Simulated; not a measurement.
# H7C16: the cost of one run

Method: DFT PBE+D3(BJ), scalar-relativistic, plane waves, PAW, and further levels as typed in the inputs.

## Step 1: Starting point

It takes space group Pmmm (No. 47, orthorhombic). Conventional cell: a = 11.000 Å, b = 19.781 Å, c = 21.728 Å, α = 90.00°, β = 90.00°, γ = 90.00°. Around C (site symmetry m2m) lie 3 C at 1.42 Å. C (site symmetry m) is surrounded by 3 C at 1.42 Å. Around C (site symmetry m) lie 1 H at 1.09 Å. Only part of the 13 independent sites is listed.

Structure file:

```cif
data_structure
_symmetry_space_group_name_H-M 'P 1'
_symmetry_Int_Tables_number 1
_cell_length_a 21.7278
_cell_length_b 19.7808
_cell_length_c 11.0000
_cell_angle_alpha 90.000
_cell_angle_beta 90.000
_cell_angle_gamma 90.000
_cell_volume 4727.74
loop_
_atom_site_label
_atom_site_type_symbol
_atom_site_fract_x
_atom_site_fract_y
_atom_site_fract_z
_atom_site_occupancy
C1 C 0.49999 0.53589 0.50000 1
C2 C 0.44339 0.57179 0.50000 1
C3 C 0.38679 0.53589 0.50000 1
C4 C 0.38679 0.46411 0.50000 1
C5 C 0.44339 0.42821 0.50000 1
C6 C 0.49999 0.46411 0.50000 1
C7 C 0.61321 0.53589 0.50000 1
C8 C 0.55661 0.57179 0.50000 1
C9 C 0.55661 0.42821 0.50000 1
C10 C 0.61321 0.46411 0.50000 1
C11 C 0.55660 0.64359 0.50000 1
C12 C 0.50000 0.67949 0.50000 1
C13 C 0.44340 0.64359 0.50000 1
C14 C 0.38678 0.67949 0.50000 1
C15 C 0.33018 0.64359 0.50000 1
C16 C 0.33018 0.57181 0.50000 1
C17 C 0.27357 0.53589 0.50000 1
C18 C 0.27357 0.46411 0.50000 1
C19 C 0.33017 0.42821 0.50000 1
C20 C 0.33018 0.35641 0.50000 1
C21 C 0.38678 0.32051 0.50000 1
C22 C 0.44338 0.35641 0.50000 1
C23 C 0.50000 0.32051 0.50000 1
C24 C 0.55660 0.35641 0.50000 1
C25 C 0.66982 0.64359 0.50000 1
C26 C 0.61322 0.67949 0.50000 1
C27 C 0.66982 0.57181 0.50000 1
C28 C 0.72643 0.53589 0.50000 1
C29 C 0.66983 0.42821 0.50000 1
C30 C 0.72643 0.46411 0.50000 1
C31 C 0.61322 0.32051 0.50000 1
C32 C 0.66982 0.35641 0.50000 1
H1 H 0.50000 0.73459 0.50000 1
H2 H 0.38676 0.73459 0.50000 1
H3 H 0.28674 0.67115 0.50000 1
H4 H 0.23012 0.56343 0.50000 1
H5 H 0.23013 0.43655 0.50000 1
H6 H 0.28675 0.32884 0.50000 1
H7 H 0.38678 0.26541 0.50000 1
H8 H 0.50002 0.26541 0.50000 1
H9 H 0.71326 0.67115 0.50000 1
H10 H 0.61324 0.73459 0.50000 1
H11 H 0.76988 0.56343 0.50000 1
H12 H 0.76987 0.43655 0.50000 1
H13 H 0.61324 0.26541 0.50000 1
H14 H 0.71325 0.32884 0.50000 1
```

## Step 2: Relaxing the atoms: H14C32 in a box, no spin

The input, input.yaml:

```yaml
crystal:
  lattice:
    - [21.7278218945, 0.0, 0.0]
    - [0.0, 19.7808449866, 0.0]
    - [0.0, 0.0, 11.0]
  atoms:
    - { symbol: C, position: [0.4999887735, 0.5358933099, 0.5] }
    - { symbol: C, position: [0.4433905522, 0.5717866199, 0.5] }
    - { symbol: C, position: [0.3867923308, 0.5358933099, 0.5] }
    - { symbol: C, position: [0.3867923308, 0.4641066901, 0.5] }
    - { symbol: C, position: [0.4433905522, 0.4282133801, 0.5] }
    - { symbol: C, position: [0.4999887735, 0.4641066901, 0.5] }
    - { symbol: C, position: [0.6132076692, 0.5358933099, 0.5] }
    - { symbol: C, position: [0.5566094478, 0.5717866199, 0.5] }
    - { symbol: C, position: [0.5566094478, 0.4282133801, 0.5] }
    - { symbol: C, position: [0.6132076692, 0.4641066901, 0.5] }
    - { symbol: C, position: [0.5565982214, 0.6435945985, 0.5] }
    - { symbol: C, position: [0.5, 0.6794879084, 0.5] }
    - { symbol: C, position: [0.4434017786, 0.6435945985, 0.5] }
    - { symbol: C, position: [0.3867811043, 0.6794879084, 0.5] }
    - { symbol: C, position: [0.330182883, 0.6435945985, 0.5] }
    - { symbol: C, position: [0.330182883, 0.5718079786, 0.5] }
    - { symbol: C, position: [0.2735734351, 0.5358933099, 0.5] }
    - { symbol: C, position: [0.2735734351, 0.4641066901, 0.5] }
    - { symbol: C, position: [0.3301716565, 0.4282133801, 0.5] }
    - { symbol: C, position: [0.330182883, 0.3564054015, 0.5] }
    - { symbol: C, position: [0.3867811043, 0.3205120916, 0.5] }
    - { symbol: C, position: [0.4433793257, 0.3564054015, 0.5] }
    - { symbol: C, position: [0.5, 0.3205120916, 0.5] }
    - { symbol: C, position: [0.5565982214, 0.3564054015, 0.5] }
    - { symbol: C, position: [0.669817117, 0.6435945985, 0.5] }
    - { symbol: C, position: [0.6132188957, 0.6794879084, 0.5] }
    - { symbol: C, position: [0.669817117, 0.5718079786, 0.5] }
    - { symbol: C, position: [0.7264265649, 0.5358933099, 0.5] }
    - { symbol: C, position: [0.6698283435, 0.4282133801, 0.5] }
    - { symbol: C, position: [0.7264265649, 0.4641066901, 0.5] }
    - { symbol: C, position: [0.6132188957, 0.3205120916, 0.5] }
    - { symbol: C, position: [0.669817117, 0.3564054015, 0.5] }
    - { symbol: H, position: [0.5, 0.7345917223, 0.5] }
    - { symbol: H, position: [0.3867638693, 0.734591719, 0.5] }
    - { symbol: H, position: [0.2867377694, 0.6711465054, 0.5] }
    - { symbol: H, position: [0.2301197066, 0.5634288202, 0.5] }
    - { symbol: H, position: [0.2301283216, 0.4365547831, 0.5] }
    - { symbol: H, position: [0.2867463895, 0.3288371012, 0.5] }
    - { symbol: H, position: [0.3867811043, 0.2654082777, 0.5] }
    - { symbol: H, position: [0.500017235, 0.265408281, 0.5] }
    - { symbol: H, position: [0.7132622306, 0.6711465054, 0.5] }
    - { symbol: H, position: [0.6132361307, 0.734591719, 0.5] }
    - { symbol: H, position: [0.7698802934, 0.5634288202, 0.5] }
    - { symbol: H, position: [0.7698716784, 0.4365547831, 0.5] }
    - { symbol: H, position: [0.6132361307, 0.265408281, 0.5] }
    - { symbol: H, position: [0.7132536105, 0.3288371012, 0.5] }
scf:
  occupations: { method: fixed }
output:
  forces: true
  write_density: true
  write_potential: true
  elf: true
  volumetric_format: npy
hamiltonian:
  xc: pbe
  dispersion: d3bj
kpoints:
  mp_grid: { grid: [1, 1, 1] }
relax:
  f_tol: 0.005
  max_steps: 80
```

Launch:

```bash
$ dft run input.yaml --threads 8 --pin off --max-ram 15360MiB --backend cpu --events-out ev --progress --plain --runs-dir out
```

Q: Estimate wall time and peak memory on 8 threads of Intel Xeon Platinum 8259CL at 2.50GHz (Skylake/Cascade Lake), shared host.

About 50 s, with a peak of 2.6 GiB.
